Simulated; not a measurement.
# Al2Cu3: properties of a relaxed candidate, part 3 of 3

Aim: for this structure of Al2Cu3, compute bands, density of states and charges, tighten the relaxation and test it by its phonons.

DFT PBE, scalar-relativistic, plane waves, PAW. Earlier steps stand in the parts before.

## Step 4: Changed: mp_grid.grid [12, 12, 8], dispersion d3bj

File input.yaml:

```yaml
crystal:
  lattice:
    - [4.5355008368, -2.2647926455, 0.0005356758]
    - [4.5355008368, 2.2647926455, 0.0005356758]
    - [-2.3722274956, 0.0, 6.3649602314]
  atoms:
    - { symbol: Al, position: [0.0777628802, 0.7210377152, 0.0453186104] }
    - { symbol: Al, position: [0.7210377152, 0.0777628802, 0.5453186104] }
    - { symbol: Al, position: [0.2789622848, 0.9222371198, 0.4546813896] }
    - { symbol: Al, position: [0.9222371198, 0.2789622848, 0.9546813896] }
    - { symbol: Cu, position: [0.1279819266, 0.4711600159, 0.3494772078] }
    - { symbol: Cu, position: [0.4711600159, 0.1279819266, 0.8494772078] }
    - { symbol: Cu, position: [0.5288399841, 0.8720180734, 0.1505227922] }
    - { symbol: Cu, position: [0.8720180734, 0.5288399841, 0.6505227922] }
    - { symbol: Cu, position: [0.6718540348, 0.3281459652, 0.25] }
    - { symbol: Cu, position: [0.3281459652, 0.6718540348, 0.75] }
basis:
  ecutwfc: 420
kpoints:
  mp_grid: { grid: [12, 12, 8] }
hamiltonian:
  xc: pbe
  dispersion: d3bj
scf:
  occupations: { method: fermi_dirac, width: 0.15 }
output:
  forces: true
  eigenvalues: true
  stress: true
```

The run is started by

```sh
$ dft run input.yaml --threads 4 --pin off --max-ram 8192MiB --backend cpu --events-out ev --progress --plain --runs-dir out
```

The program printed (excerpt; [...] marks lines left out):

```text
Warning: RAYON_NUM_THREADS=4 ignored (pool sized by the plan → 4); use --threads N
band count auto-derived: 77 (N_el = 126.0; filled up to band 63; 76 by the electrons, moments and atoms)
[...]
Pseudopotentials: kind: paw
Pseudopotential: Al, paw, valence charge 3, recommended cutoff 420 eV (normal), Al.paw
Pseudopotential: Cu, paw, valence charge 19, recommended cutoff 420 eV (normal), Cu.paw
Functional definition: PBE
[...]
  atom   5  Cu     0.00249313     0.00080356    -0.00159377
  atom   6  Cu     0.00249313    -0.00080356    -0.00159377
  atom   7  Cu    -0.00249313     0.00080356     0.00159377
  atom   8  Cu    -0.00249313    -0.00080356     0.00159377
[...]
--- Stress (GPa, compression-positive) ---
       -5.948296       0.000000       0.047274
        0.000000      -6.245197      -0.000000
        0.047274      -0.000000      -6.307526
  P = ⅓ Tr σ = -6.1670 GPa (-61.670 kbar)
--- Band table (eV; the first three rows and the last of 320) ---
[...]
```

Run time: 54 s. Hardware: 4 threads of Intel Xeon Platinum 8259CL at 2.50GHz (Skylake/Cascade Lake), shared host; peak memory 2.2 GiB.

| run | ending | energy change | pressure (GPa) | gap (eV) | force (eV/Å) | cycles | time |
| --- | --- | --- | --- | --- | --- | --- | --- |
| step 3 | converged | 0 | 0.0 | 0.00 | 0.00 | 42 | 2.9 min |
| variant | converged | -482.8 meV/atom (dispersion and other settings together) | -6.2 | 0.00 | 0.00 | 8 | 54 s |

Changing the k-point mesh and dispersion term moves the energy by -482.8 meV/atom, and the pressure goes from 0.0 to -6.2 GPa.

## Step 5: Force constants and dispersion

File input.yaml:

```yaml
crystal:
  lattice:
    - [4.5355008368, -2.2647926455, 0.0005356758]
    - [4.5355008368, 2.2647926455, 0.0005356758]
    - [-2.3722274956, 0.0, 6.3649602314]
  atoms:
    - { symbol: Al, position: [0.0777628802, 0.7210377152, 0.0453186104] }
    - { symbol: Al, position: [0.7210377152, 0.0777628802, 0.5453186104] }
    - { symbol: Al, position: [0.2789622848, 0.9222371198, 0.4546813896] }
    - { symbol: Al, position: [0.9222371198, 0.2789622848, 0.9546813896] }
    - { symbol: Cu, position: [0.1279819266, 0.4711600159, 0.3494772078] }
    - { symbol: Cu, position: [0.4711600159, 0.1279819266, 0.8494772078] }
    - { symbol: Cu, position: [0.5288399841, 0.8720180734, 0.1505227922] }
    - { symbol: Cu, position: [0.8720180734, 0.5288399841, 0.6505227922] }
    - { symbol: Cu, position: [0.6718540348, 0.3281459652, 0.25] }
    - { symbol: Cu, position: [0.3281459652, 0.6718540348, 0.75] }
basis:
  ecutwfc: 420
kpoints:
  mp_grid: { grid: [10, 10, 6] }
hamiltonian:
  xc: pbe
scf:
  occupations: { method: fermi_dirac, width: 0.15 }
output:
  eigenvalues: true
phonons:
  method: dfpt
  eigenvectors: true
  qmesh: [2, 2, 1]
  temperatures: { t_max: 1000, t_step: 100 }
  qpath:
    path:
      - [[0.0, 0.0, 0.0], [-0.32098982, 0.32098982, 0.0]]
      - [[-0.67901018, -0.32098982, 0.0], [-0.5, -0.5, 0.0], [0.0, 0.0, 0.0], [-0.5, -0.5, 0.5], [-0.71210734, -0.28789266, 0.5]]
      - [[-0.28789266, 0.28789266, 0.5], [0.0, 0.0, 0.5], [0.0, 0.0, 0.0]]
      - [[-0.5, 0.0, 0.5], [0.0, 0.0, 0.0], [-0.5, 0.0, 0.0]]
    npoints: 8
```

The run is started by

```sh
$ dft run input.yaml --threads 4 --pin off --max-ram 8192MiB --backend cpu --events-out ev --progress --plain --runs-dir out
```

The program printed:

```text
Warning: RAYON_NUM_THREADS=4 ignored (pool sized by the plan → 4); use --threads N
band count auto-derived: 77 (N_el = 126.0; filled up to band 63; 76 by the electrons, moments and atoms)
[... 9 set-up lines as earlier in the session ...]
Crystal: 10 atoms, lattice volume = 130.767 Å³
Basis set: ecut = 420 eV, 2575 PW (Γ), exchange–correlation on 72×72×96 points (8 copies of the dense FFT grid, shifted against one another)
Bands: 77, of which v1, the nominal top of the filled ones, is band 63 counted from 1 (62 counted from 0)
[... 1 set-up line as earlier in the session ...]
k-points: 172 of 600
[... 8 set-up lines as earlier in the session ...]
SCF iter   1: F=—  HF=-41903.138127 eV  |F-HF|=—  |Δ(HF+E_count)|=         —  Δρ=2.34e-3  dr2=4.50e-3  ethr=1.77e-3  ⟨swp⟩=5.8  Hψ=50201  notcnv=0  defer=104
preconditioner: auto → Kerker (q_TF=auto, 2.711 Å⁻¹)  [metal: Δε(μ)=0.007 eV  Ē_g=8.099 eV  σ=0.150 eV  W_gap=0.01  n_scr=36 (ndim 8)  ℏωp=28.7 eV  f_vac=0.000  D(μ)=2.27/eV (n_scr^D=14)]
SCF iter   2: F=—  HF=-41903.137982 eV  |F-HF|=—  |Δ(HF+E_count)|=   1.45e-4  Δρ=1.13e-3  dr2=1.18e-3  ethr=3.57e-6  ⟨swp⟩=2.7  Hψ=22856  notcnv=0  defer=107
SCF iter   3: F=—  HF=-41903.137987 eV  |F-HF|=—  |Δ(HF+E_count)|=   4.38e-6  Δρ=6.16e-4  dr2=4.57e-4  ethr=9.40e-7  ⟨swp⟩=2.6  Hψ=19994  notcnv=0  defer=107
SCF iter   4: F=—  HF=-41903.137930 eV  |F-HF|=—  |Δ(HF+E_count)|=   5.65e-5  Δρ=1.19e-4  dr2=3.04e-5  ethr=3.62e-7  ⟨swp⟩=2.1  Hψ=19154  notcnv=0  defer=107
SCF iter   5: F=—  HF=-41903.137926 eV  |F-HF|=—  |Δ(HF+E_count)|=   3.91e-6  Δρ=1.34e-4  dr2=1.47e-5  ethr=2.41e-8  ⟨swp⟩=2.0  Hψ=19415  notcnv=0  defer=107
SCF iter   6: F=—  HF=-41903.137924 eV  |F-HF|=—  |Δ(HF+E_count)|=   2.41e-6  Δρ=3.94e-5  dr2=1.38e-6  ethr=1.17e-8  ⟨swp⟩=2.0  Hψ=22691  notcnv=0  defer=107
SCF iter   7: F=—  HF=-41903.137922 eV  |F-HF|=—  |Δ(HF+E_count)|=   2.12e-6  Δρ=1.01e-5  dr2=1.28e-7  ethr=1.09e-9  ⟨swp⟩=2.0  Hψ=18677  notcnv=0  defer=107
SCF iter   8: F=—  HF=-41903.137922 eV  |F-HF|=—  |Δ(HF+E_count)|=   3.33e-9  Δρ=3.86e-6  dr2=1.89e-8  ethr=1.01e-10  ⟨swp⟩=2.2  Hψ=20069  notcnv=0  defer=107
SCF iter   9: F=—  HF=-41903.137922 eV  |F-HF|=—  |Δ(HF+E_count)|=   2.76e-9  Δρ=5.68e-7  dr2=5.15e-10  ethr=1.50e-11  ⟨swp⟩=2.0  Hψ=18300  notcnv=0  defer=107
SCF iter  10: F=—  HF=-41903.137922 eV  |F-HF|=—  |Δ(HF+E_count)|=  1.24e-10  Δρ=1.36e-7  dr2=2.61e-11  ethr=1.00e-12  ⟨swp⟩=1.1  Hψ=12972  notcnv=0  defer=107
SCF iter  11: F=-41903.137922 eV  HF=-41903.137922 eV  |F-HF|=1.46e-11  |Δ(HF+E_count)|=  1.46e-11  Δρ=5.87e-8  dr2=2.71e-12  ethr=1.00e-12  ⟨swp⟩=9.1  Hψ=65201  notcnv=0
SCF 1 converged in 11 iterations: F = -41903.137922 eV  dr2 = 2.71e-12
phonons: the bands overlap, so this run is a metal and interpolates without the dipole-dipole term. If the crystal is really an insulator or semiconductor, its LO-TO splitting is missing
NSCF: frozen V_eff on 172 k-points
WARN: eigensolver did not converge (k=3): 1 band(s) unlocked after 20 sweeps at ethr=3.02e-12 eV (storage-precision floor; scheduled 1.00e-12 eV) (lowest unlocked band 76, counted from 0; max residual 2.30e-4 eV among the unlocked bands, 2.30e-4 eV over every band; other slots of this pass that fall short are told together in one closing line; warning suppressed until the next SCF loop or pass starts)
WARN: eigensolver did not converge in 2 slots of this pass, the one above among them; of largest residual over every band (k=3): 1 band(s) unlocked (lowest unlocked band 76, counted from 0; max residual 2.30e-4 eV among the unlocked bands, 2.30e-4 eV over every band); of lowest unlocked band (k=3): band 76
NSCF: frozen V_eff on 304 k-points
DFPT response loops at q = (0, 0, 0) (fractional): preconditioner auto → Kerker (q_TF=auto, 2.711 Å⁻¹) (partly filled bands, converged f_vac=0.000); β = 1.00, the filter's whole step (`scf.mixing.beta` (0.50) is not read by the response loops under this deck's `scf.mixing.preconditioner`; to damp them name `kerker` or `kerker_dos`, under which they read `scf.mixing.beta`, and type it under 1.00, their step now; both keys bind the ground state too); Broyden in place of MSR1
NSCF: frozen V_eff on 608 k-points
DFPT response loops at q = (0, -0.5, 0) (fractional): mixed as the last ones told, above
phonons.qmesh, q = [0.0000, -0.5000, 0.0000]: its response loops start from zero, take more passes and end by a threshold: the memory limit or budget leaves too little room for the subspace of the ground state's own states beside the solves, or none could be made (phonons.method)
```

It took 41 min on 4 threads of Intel Xeon Platinum 8259CL at 2.50GHz (Skylake/Cascade Lake), shared host.

It was stopped at the time limit.

## Step 6: Zone-centre modes

Edit input.yaml of step 5 so:

```diff
@@ -29,10 +29 @@
   eigenvectors: true
-  qmesh: [2, 2, 1]
-  temperatures: { t_max: 1000, t_step: 100 }
-  qpath:
-    path:
-      - [[0.0, 0.0, 0.0], [-0.32098982, 0.32098982, 0.0]]
-      - [[-0.67901018, -0.32098982, 0.0], [-0.5, -0.5, 0.0], [0.0, 0.0, 0.0], [-0.5, -0.5, 0.5], [-0.71210734, -0.28789266, 0.5]]
-      - [[-0.28789266, 0.28789266, 0.5], [0.0, 0.0, 0.5], [0.0, 0.0, 0.0]]
-      - [[-0.5, 0.0, 0.5], [0.0, 0.0, 0.0], [-0.5, 0.0, 0.0]]
-    npoints: 8
```

The run is started by

```sh
$ dft run input.yaml --threads 4 --pin off --max-ram 8192MiB --backend cpu --events-out ev --progress --plain --runs-dir out
```

The program printed:

```text
Warning: RAYON_NUM_THREADS=4 ignored (pool sized by the plan → 4); use --threads N
band count auto-derived: 77 (N_el = 126.0; filled up to band 63; 76 by the electrons, moments and atoms)
[... 9 set-up lines as earlier in the session ...]
Crystal: 10 atoms, lattice volume = 130.767 Å³
Basis set: ecut = 420 eV, 2575 PW (Γ), exchange–correlation on 72×72×96 points (8 copies of the dense FFT grid, shifted against one another)
Bands: 77, of which v1, the nominal top of the filled ones, is band 63 counted from 1 (62 counted from 0)
[... 1 set-up line as earlier in the session ...]
k-points: 304 of 600 (irreducible under 1 space group operation, time reversal used)
[... 8 set-up lines as earlier in the session ...]
SCF iter   1: F=—  HF=-41903.138126 eV  |F-HF|=—  |Δ(HF+E_count)|=         —  Δρ=2.34e-3  dr2=4.50e-3  ethr=1.77e-3  ⟨swp⟩=5.8  Hψ=88744  notcnv=0  defer=204
preconditioner: auto → Kerker (q_TF=auto, 2.711 Å⁻¹)  [metal: Δε(μ)=0.007 eV  Ē_g=8.099 eV  σ=0.150 eV  W_gap=0.01  n_scr=36 (ndim 8)  ℏωp=28.7 eV  f_vac=0.000  D(μ)=2.27/eV (n_scr^D=14)]
SCF iter   2: F=—  HF=-41903.137983 eV  |F-HF|=—  |Δ(HF+E_count)|=   1.43e-4  Δρ=1.13e-3  dr2=1.18e-3  ethr=3.57e-6  ⟨swp⟩=2.7  Hψ=40236  notcnv=0  defer=205
SCF iter   3: F=—  HF=-41903.137987 eV  |F-HF|=—  |Δ(HF+E_count)|=   3.93e-6  Δρ=6.16e-4  dr2=4.57e-4  ethr=9.40e-7  ⟨swp⟩=2.6  Hψ=35444  notcnv=0  defer=205
SCF iter   4: F=—  HF=-41903.137932 eV  |F-HF|=—  |Δ(HF+E_count)|=   5.47e-5  Δρ=1.19e-4  dr2=3.04e-5  ethr=3.62e-7  ⟨swp⟩=2.1  Hψ=33813  notcnv=0  defer=205
SCF iter   5: F=—  HF=-41903.137926 eV  |F-HF|=—  |Δ(HF+E_count)|=   5.55e-6  Δρ=1.34e-4  dr2=1.47e-5  ethr=2.41e-8  ⟨swp⟩=2.0  Hψ=34334  notcnv=0  defer=205
SCF iter   6: F=—  HF=-41903.137925 eV  |F-HF|=—  |Δ(HF+E_count)|=   1.83e-6  Δρ=3.94e-5  dr2=1.37e-6  ethr=1.17e-8  ⟨swp⟩=2.0  Hψ=40124  notcnv=0  defer=205
SCF iter   7: F=—  HF=-41903.137922 eV  |F-HF|=—  |Δ(HF+E_count)|=   2.74e-6  Δρ=1.01e-5  dr2=1.28e-7  ethr=1.09e-9  ⟨swp⟩=2.0  Hψ=32994  notcnv=0  defer=205
SCF iter   8: F=—  HF=-41903.137922 eV  |F-HF|=—  |Δ(HF+E_count)|=   3.26e-9  Δρ=3.87e-6  dr2=1.90e-8  ethr=1.01e-10  ⟨swp⟩=2.2  Hψ=35447  notcnv=0  defer=205
SCF iter   9: F=—  HF=-41903.137922 eV  |F-HF|=—  |Δ(HF+E_count)|=   2.79e-9  Δρ=5.69e-7  dr2=5.16e-10  ethr=1.51e-11  ⟨swp⟩=2.0  Hψ=32307  notcnv=0  defer=205
SCF iter  10: F=—  HF=-41903.137922 eV  |F-HF|=—  |Δ(HF+E_count)|=  1.16e-10  Δρ=1.36e-7  dr2=2.63e-11  ethr=1.00e-12  ⟨swp⟩=1.1  Hψ=22888  notcnv=0  defer=205
SCF iter  11: F=-41903.137922 eV  HF=-41903.137922 eV  |F-HF|=1.46e-11  |Δ(HF+E_count)|=  1.46e-11  Δρ=5.88e-8  dr2=2.72e-12  ethr=1.00e-12  ⟨swp⟩=9.2  Hψ=115400  notcnv=0
SCF 1 converged in 11 iterations: F = -41903.137922 eV  dr2 = 2.72e-12
DFPT response loops at Γ: preconditioner auto → Kerker (q_TF=auto, 2.711 Å⁻¹) (partly filled bands, converged f_vac=0.000); β = 1.00, the filter's whole step (`scf.mixing.beta` (0.50) is not read by the response loops under this deck's `scf.mixing.preconditioner`; to damp them name `kerker` or `kerker_dos`, under which they read `scf.mixing.beta`, and type it under 1.00, their step now; both keys bind the ground state too); Broyden in place of MSR1
the response loops of the zone centre start from zero, take more passes and end by a threshold: the memory limit or budget leaves too little room for the subspace of the ground state's own states beside the solves, or none could be made (phonons.method)
```

Wall time 14 min (4 threads of Intel Xeon Platinum 8259CL at 2.50GHz (Skylake/Cascade Lake), shared host).

Time ran out before the run ended; nothing from it is used below.

## Step 7: What came out

The summary covers parts 1 to 3.

| quantity | value |
| --- | --- |
| gap | none (metal) |
| states at the Fermi level | 2.54 per eV per cell |
| Bader charges | Al +0.99, Cu -0.72 to -0.63 e |

**Reading.** There is no gap at this level. Of the projected weight within 0.25 eV of the Fermi level, the largest part is Al 3p (57 %) and Cu 3d (22 %). The projections leave out shells that the potentials don't hold, such as empty d states. Bader charges reach 1.0 e, so charge transfer in this metal is moderate.
